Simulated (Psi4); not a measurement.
**SVWN5/6-31G(d) (spherical functions) run of CH6GaN (SMILES [CH3][GaH][NH2])**

What is the energy change on altering one bond length of CH6GaN at SVWN5/6-31G* (spherical functions)? Input form: a Python script.

The calculation is run with Psi4 1.11.

20 further runs of the same task are left out: 17 that didn't finish, 3 set aside as unsound or not needed.

## Step 1: The molecule

CH6GaN: 9 atoms, total charge 0, spin state singlet. SMILES: `[CH3][GaH][NH2]`. The shape is that of a PBE0-D4/def2-TZVP optimisation.

Bond lengths: C1–Ga2 1.962 Å, Ga2–N3 1.819 Å, C1–H4 1.093 Å, C1–H5 1.093 Å, C1–H6 1.091 Å, Ga2–H7 1.566 Å, N3–H8 1.006 Å, N3–H9 1.006 Å. Some angles: C1–Ga2–N3 118.1°, C1–Ga2–H7 126.4°, N3–Ga2–H7 115.5°, Ga2–C1–H4 110.4°, Ga2–C1–H5 110.5°, Ga2–C1–H6 111.7°, Ga2–N3–H8 124.0°, Ga2–N3–H9 124.3°, H4–C1–H5 107.2°, H4–C1–H6 108.5°.

## Step 2: Energy and gradient at SVWN5/6-31G(d) (spherical functions)

File job.py:

```python
import psi4

psi4.set_memory('2200 MB')
psi4.set_num_threads(1)
psi4.set_output_file('run.log', False)

geom = psi4.geometry("""
C
Ga 1 1.962045
N 2 1.818887 1 118.12124
H 1 1.092758 2 110.44642 3 -120.62751
H 1 1.092661 4 107.1663 2 120.38053
H 1 1.091095 5 108.47193 4 -116.91136
H 2 1.566254 3 115.52358 1 -179.99246
H 3 1.005654 2 123.9962 7 0.02448
H 3 1.005798 8 111.72204 2 -179.95197
units angstrom
symmetry c1
""")

options = {'basis': '6-31G*', 'puream': True, 'e_convergence': 1e-09, 'd_convergence': 1e-08, 'scf_type': 'pk', 'dft_radial_points': 99, 'dft_spherical_points': 590}
psi4.set_options(options)

result, w = psi4.gradient('scf', dft_functional={"name": "SVWN5", "x_functionals": {"LDA_X": {}}, "c_functionals": {"LDA_C_VWN": {}}}, return_wfn=True)
psi4.oeprop(w, 'MULLIKEN_CHARGES', 'QUADRUPOLE', 'DIPOLE', title='SCF')
print('gradient / Eh bohr^-1')
print(result.np.round(6))
print(f'energy = {w.energy():.10f} Eh')
```

Started as:

```bash
python job.py
```

run.log:

```text
[ 0.00000694  0.00488511  0.00564798]
 [-0.00000422 -0.0150377   0.00790255]
 [-0.00657397 -0.00371155  0.00128306]
 [ 0.00659527 -0.00377477  0.00129798]
 [ 0.00002411  0.0076103   0.00219448]
 [-0.00000273 -0.00022371 -0.00134033]
 [-0.00000044 -0.00108586 -0.01318874]
 [ 0.00000485  0.01050445  0.00817713]]
 Code Authors

    h
    h
    h

    -----------------------------------------------------------------------

    Memory:     2.0 GiB
    Threads:    1
                ecpint, einsums, f̶o̶r̶t̶e̶, gauxc, gcp, g̶d̶m̶a̶, geometric, g̶p̶u̶_̶d̶f̶c̶c̶,
                i̶n̶t̶e̶g̶r̶a̶t̶o̶r̶x̶x̶, i̶p̶i̶, libefp, m̶d̶i̶, m̶p̶2̶d̶, m̶r̶c̶c̶, ooo,
                o̶p̶e̶n̶f̶e̶r̶m̶i̶o̶n̶p̶s̶i̶4̶, pcmsolver, p̶s̶i̶4̶f̶o̶c̶k̶c̶i̶, p̶s̶i̶x̶a̶s̶,
                p̶y̶e̶i̶n̶s̶u̶m̶s̶, r̶e̶s̶p̶, s̶i̶m̶i̶n̶t̶, s̶n̶s̶m̶p̶2̶,
                v̶2̶r̶d̶m̶_̶c̶a̶s̶s̶c̶f̶

gradient() will perform analytic gradient computation.

   => Loading Basis Set <=

    Name: 6-31G*
    Role: ORBITAL
    Keyword: BASIS

         ---------------------------------------------------------
                                   SCF
                              RKS Reference
                        1 Threads,   2098 MiB Core
         ---------------------------------------------------------

  ==> Geometry <==

    Molecular point group: c1
    Full point group: C1

    Geometry (in Angstrom), charge = 0, multiplicity = 1:

       Center              X                  Y                   Z               Mass
    ------------   -----------------  -----------------  -----------------  -----------------
         C            0.000000435814     0.251471248641    -1.809082402370    12.000000000000
         GA           0.000000435814     0.251471248641     0.152962597630    68.925573500000
         N            0.000000435814    -1.352700138137     1.010274723178    14.003074004430
         H            0.881075420150     0.773108702359    -2.190816976936     1.007825032230
         H           -0.877564855165     0.778551602623    -2.191147215505     1.007825032230
         H           -0.002954855712    -0.762382500520    -2.212294679701     1.007825032230
         H            0.000186436205     1.512866050992     1.081420841452     1.007825032230
         H           -0.000246073307    -1.455636697950     2.010646639819     1.007825032230
         H           -0.000537122163    -2.244066088727     0.544339030229     1.007825032230

  Running in c1 symmetry.

  Rotational constants: A =      0.57701  B =      0.18465  C =      0.14360 [cm^-1]
  Rotational constants: A =  17298.20780  B =   5535.57817  C =   4304.93920 [MHz]
  Nuclear repulsion =  188.630645943201046

  Charge       = 0
  Multiplicity = 1
  Electrons    = 50
  Nalpha       = 25
  Nbeta        = 25

  ==> Algorithm <==

  SCF Algorithm Type is PK.
  DIIS enabled.
  MOM disabled.
  Fractional occupation disabled.
  Guess Type is SAD.
  Energy threshold   = 1.00e-09
  Density threshold  = 1.00e-08
  Integral threshold = 1.00e-12

  ==> Primary Basis <==

  Basis Set: 6-31G*
    Blend: 6-31G*
    Number of shells: 36
    Number of basis functions: 72
    Number of Cartesian functions: 77
    Spherical Harmonics?: true
    Max angular momentum: 2

  ==> DFT Potential <==

   => LibXC <=

    Version 7.1.2

   => Composite Functional: SVWN5 <=

    Slater exchange
    Vosko, Wilk & Nusair (VWN5)

    Deriv               =              1
    GGA                 =          FALSE
    Meta                =          FALSE

    Exchange Hybrid     =          FALSE
    MP2 Hybrid          =          FALSE

   => Exchange Functionals <=

    1.0000         XC_LDA_X

   => Correlation Functionals <=

    1.0000     XC_LDA_C_VWN

   => LibXC Density Thresholds  <==

    XC_LDA_C_VWN:  1.00E-15
    XC_LDA_X:  1.00E-15

   => Molecular Quadrature <=

    Radial Scheme          =       TREUTLER
    Pruning Scheme         =           NONE
    Nuclear Scheme         =       TREUTLER

    Blocking Scheme        =         OCTREE
    BS radius alpha        =              1
    Pruning alpha          =              1
    Radial Points          =             99
    Spherical Points       =            590
    Total Points           =         501242
    Total Blocks           =           3543
    Max Points             =            256
    Max Functions          =             71
    Weights Tolerance      =       1.00E-15

  ==> Integral Setup <==

  Using in-core PK algorithm.
   Calculation information:
      Number of atoms:                   9
      Number of AO shells:              36
      Number of primitives:             97
      Number of atomic orbitals:        77
      Number of basis functions:        72

      Integral cutoff                 1.00e-12
      Number of threads:                 1

  Performing in-core PK
  Using 6909012 doubles for integral storage.
  We computed 209293 shell quartets total.
  Whereas there are 222111 unique shell quartets.

  ==> DiskJK: Disk-Based J/K Matrices <==

    J tasked:                  Yes
    K tasked:                   No
    wK tasked:                  No
    Memory [MiB]:             1372
    Schwarz Cutoff:          1E-12

  Cached 100.0% of DFT collocation blocks in 0.196 [GiB].

  Minimum eigenvalue in the overlap matrix is 1.5386602402E-02.
  Reciprocal condition number of the overlap matrix is 3.1866484847E-03.
    Using symmetric orthogonalization.

  ==> Pre-Iterations <==

  SCF Guess: Superposition of Atomic Densities via on-the-fly atomic UHF (no occupation information).

   -------------------------
    Irrep   Nso     Nmo
   -------------------------
     A         72      72
   -------------------------
    Total      72      72
   -------------------------

  ==> Iterations <==

                        Total Energy        Delta E     RMS |[F,P]|

   @RKS iter SAD: -2013.77358017243296   -2.01377e+03   0.00000e+00
   @RKS iter   1: -2014.79598646123054   -1.02241e+00   4.41444e-02 DIIS/ADIIS
   @RKS iter   2: -1963.51769039892451    5.12783e+01   1.10145e-01 ADIIS
   @RKS iter   3: -2014.21426487266831   -5.06966e+01   5.27947e-02 DIIS/ADIIS
   @RKS iter   4: -2016.99543094507430   -2.78117e+00   8.39062e-03 DIIS/ADIIS
   @RKS iter   5: -2016.72775696887243    2.67674e-01   1.23388e-02 DIIS/ADIIS
   @RKS iter   6: -2017.16423638212041   -4.36479e-01   1.14497e-03 DIIS/ADIIS
   @RKS iter   7: -2017.16534432288495   -1.10794e-03   1.00540e-03 DIIS/ADIIS
   @RKS iter   8: -2017.16820659473888   -2.86227e-03   1.98354e-04 DIIS/ADIIS
   @RKS iter   9: -2017.16828604917350   -7.94544e-05   3.79641e-05 DIIS
   @RKS iter  10: -2017.16829084762139   -4.79845e-06   3.74027e-06 DIIS
   @RKS iter  11: -2017.16829088345867   -3.58373e-08   1.07640e-06 DIIS
   @RKS iter  12: -2017.16829088642112   -2.96245e-09   3.23647e-07 DIIS
   @RKS iter  13: -2017.16829088676218   -3.41061e-10   5.36707e-08 DIIS
   @RKS iter  14: -2017.16829088677036   -8.18545e-12   1.05361e-08 DIIS
   @RKS iter  15: -2017.16829088676900    1.36424e-12   4.12095e-10 DIIS
  Energy and wave function converged.

  ==> Post-Iterations <==

   Electrons on quadrature grid:
      Ntotal   =   49.9999999007 ; deviation = -9.935e-08

    Orbital Energies [Eh]
    ---------------------

    Doubly Occupied:

       1A   -370.182619     2A    -45.255870     3A    -40.159097
       4A    -40.155638     5A    -40.155175     6A    -13.835589
       7A     -9.751782     8A     -5.238388     9A     -3.586743
      10A     -3.578131    11A     -3.576755    12A     -0.759166
      13A     -0.719211    14A     -0.714786    15A     -0.714415
      16A     -0.713989    17A     -0.698545    18A     -0.601345
      19A     -0.425827    20A     -0.404106    21A     -0.347045
      22A     -0.343621    23A     -0.285403    24A     -0.243842
      25A     -0.210859

    Virtual:

      26A     -0.039534    27A      0.002001    28A      0.024840
      29A      0.067820    30A      0.091928    31A      0.106340
      32A      0.122272    33A      0.135730    34A      0.153682
      35A      0.171442    36A      0.189853    37A      0.235424
      38A      0.275736    39A      0.389854    40A      0.444750
      41A      0.457660    42A      0.512074    43A      0.589263
      44A      0.622370    45A      0.640509    46A      0.682438
      47A      0.718180    48A      0.814712    49A      0.844791
      50A      0.860151    51A      0.878920    52A      0.891742
      53A      0.947648    54A      1.005285    55A      1.134768
      56A      1.171530    57A      1.187973    58A      1.619384
      59A      1.689703    60A      1.754560    61A      1.786025
      62A      1.982426    63A      2.082081    64A      2.115401
      65A      2.196999    66A      2.219212    67A      2.333302
      68A      2.755387    69A      2.796957    70A      2.835134
      71A      2.923260    72A      3.009095

    Final Occupation by Irrep:
              A
    DOCC [    25 ]
    NA   [    25 ]
    NB   [    25 ]

  @RKS Final Energy: -2017.16829088676900

   => Energetics <=

    Nuclear Repulsion Energy =            188.6306459432010456
    One-Electron Energy =               -3188.2781564195852297
    Two-Electron Energy =                1068.1383919042716570
    DFT Exchange-Correlation Energy =     -85.6591723146566011
    Empirical Dispersion Energy =           0.0000000000000000
    VV10 Nonlocal Energy =                  0.0000000000000000
    Total Energy =                      -2017.1682908867690003

Computation Completed

Properties will be evaluated at   0.000000,   0.000000,   0.000000 [a0]

Properties computed using the SCF density matrix

 Multipole Moments:

 ------------------------------------------------------------------------------------
     Multipole            Electronic (a.u.)      Nuclear  (a.u.)        Total (a.u.)
 ------------------------------------------------------------------------------------

 L = 1.  Multiply by 2.5417464519 to convert [e a0] to [Debye]
 Dipole X            :         -0.0003169           -0.0000413           -0.0003583
 Dipole Y            :          2.4852435           -2.9517970           -0.4665535
 Dipole Z            :          3.7278349           -3.7767749           -0.0489399
 Magnitude           :                                                    0.4691135

 ------------------------------------------------------------------------------------

	total time  =         12 seconds =       0.20 minutes

         ------------------------------------------------------------
                                   SCF GRAD
         ------------------------------------------------------------

  ==> Geometry <==

    Molecular point group: c1
    Full point group: C1

    Geometry (in Angstrom), charge = 0, multiplicity = 1:

       Center              X                  Y                   Z               Mass
    ------------   -----------------  -----------------  -----------------  -----------------
         C            0.000000435814     0.251471248641    -1.809082402370    12.000000000000
         GA           0.000000435814     0.251471248641     0.152962597630    68.925573500000
         N            0.000000435814    -1.352700138137     1.010274723178    14.003074004430
         H            0.881075420150     0.773108702359    -2.190816976936     1.007825032230
         H           -0.877564855165     0.778551602623    -2.191147215505     1.007825032230
         H           -0.002954855712    -0.762382500520    -2.212294679701     1.007825032230
         H            0.000186436205     1.512866050992     1.081420841452     1.007825032230
         H           -0.000246073307    -1.455636697950     2.010646639819     1.007825032230
         H           -0.000537122163    -2.244066088727     0.544339030229     1.007825032230

  Nuclear repulsion =  188.630645943201046

  ==> Basis Set <==

  Basis Set: 6-31G*
    Blend: 6-31G*
    Number of shells: 36
    Number of basis functions: 72
    Number of Cartesian functions: 77
    Spherical Harmonics?: true
    Max angular momentum: 2

  ==> DirectJKGrad: Integral-Direct SCF Gradients <==

    Gradient:                    1
    J tasked:                  Yes
    K tasked:                   No
    wK tasked:                  No
    Integrals threads:           1
    Schwarz Cutoff:          1E-12

  ==> DFT Potential <==

   => LibXC <=

    Version 7.1.2

   => Composite Functional: SVWN5 <=

    Slater exchange
    Vosko, Wilk & Nusair (VWN5)

    Deriv               =              1
    GGA                 =          FALSE
    Meta                =          FALSE

    Exchange Hybrid     =          FALSE
    MP2 Hybrid          =          FALSE

   => Exchange Functionals <=

    1.0000         XC_LDA_X

   => Correlation Functionals <=

    1.0000     XC_LDA_C_VWN

   => LibXC Density Thresholds  <==

    XC_LDA_C_VWN:  1.00E-15
    XC_LDA_X:  1.00E-15

   => Molecular Quadrature <=

    Radial Scheme          =       TREUTLER
    Pruning Scheme         =           NONE
    Nuclear Scheme         =       TREUTLER

    Blocking Scheme        =         OCTREE
    BS radius alpha        =              1
    Pruning alpha          =              1
    Radial Points          =             99
    Spherical Points       =            590
    Total Points           =         501242
    Total Blocks           =           3543
    Max Points             =            256
    Max Functions          =             71
    Weights Tolerance      =       1.00E-15

  -Total Gradient:
     Atom            X                  Y                   Z
    ------   -----------------  -----------------  -----------------
       1       -0.000049810195     0.000838714249    -0.011961746714
       2        0.000006935713     0.004885111681     0.005647980858
       3       -0.000004217292    -0.015037700315     0.007902554103
       4       -0.006573969475    -0.003711550074     0.001283062855
       5        0.006595266591    -0.003774765578     0.001297982069
       6        0.000024113259     0.007610304810     0.002194481873
       7       -0.000002728112    -0.000223714533    -0.001340329904
       8       -0.000000435174    -0.001085862295    -0.013188736075
       9        0.000004846145     0.010504452094     0.008177126999

	total time  =          5 seconds =       0.08 minutes

Properties will be evaluated at   0.000000,   0.000000,   0.000000 [a0]

Properties computed using the SCF density matrix

 Multipole Moments:

 ------------------------------------------------------------------------------------
     Multipole            Electronic (a.u.)      Nuclear  (a.u.)        Total (a.u.)
 ------------------------------------------------------------------------------------

 L = 1.  Multiply by 2.5417464519 to convert [e a0] to [Debye]
 Dipole X            :         -0.0003169           -0.0000413           -0.0003583
 Dipole Y            :          2.4852435           -2.9517970           -0.4665535
 Dipole Z            :          3.7278349           -3.7767749           -0.0489399
 Magnitude           :                                                    0.4691135

 L = 2.  Multiply by 1.3450342976 to convert [e a0^2] to [Debye ang]
 Quadrupole XX       :        -28.6504700            5.5223771          -23.1280929
 Quadrupole XY       :         -0.0052995            0.0072699            0.0019705
 Quadrupole XZ       :          0.0036366           -0.0051755           -0.0015390
 Quadrupole YY       :       -115.0324415           94.1937023          -20.8387392
 Quadrupole YZ       :         53.3451609          -54.7396137           -1.3944527
 Quadrupole ZZ       :       -190.8767662          169.6616936          -21.2150725
 Traceless XX        :         82.8694225          -84.2702139           -1.4007914
 Traceless YY        :         -3.5125489            4.4011113            0.8885623
 Traceless ZZ        :        -79.3568736           79.8691026            0.5122290

 ------------------------------------------------------------------------------------
  Mulliken Charges: (a.u.)
   Center  Symbol    Alpha    Beta     Spin     Total
       1     C     3.30372  3.30372  0.00000 -0.60744
       2    GA    15.49657 15.49657  0.00000  0.00686
       3     N     3.87622  3.87622  0.00000 -0.75244
       4     H     0.40105  0.40105  0.00000  0.19790
       5     H     0.40103  0.40103  0.00000  0.19793
       6     H     0.40444  0.40444  0.00000  0.19112
       7     H     0.46072  0.46072  0.00000  0.07857
       8     H     0.32655  0.32655  0.00000  0.34689
       9     H     0.32969  0.32969  0.00000  0.34061

   Total alpha = 25.00000, Total beta = 25.00000, Total charge = -0.00000
```

On the terminal:

```text
gradient / Eh bohr^-1
[[-5.0000e-05  8.3900e-04 -1.1962e-02]
 [ 7.0000e-06  4.8850e-03  5.6480e-03]
 [-4.0000e-06 -1.5038e-02  7.9030e-03]
 [-6.5740e-03 -3.7120e-03  1.2830e-03]
 [ 6.5950e-03 -3.7750e-03  1.2980e-03]
 [ 2.4000e-05  7.6100e-03  2.1940e-03]
 [-3.0000e-06 -2.2400e-04 -1.3400e-03]
 [-0.0000e+00 -1.0860e-03 -1.3189e-02]
 [ 5.0000e-06  1.0504e-02  8.1770e-03]]
energy = -2017.1682908868 Eh
```

It took 19 s on 1 thread of Intel Xeon Platinum 8259CL at 2.50GHz (Skylake/Cascade Lake), shared host; peak memory 0.51 GiB.

(Continued in part 2 of 2.)
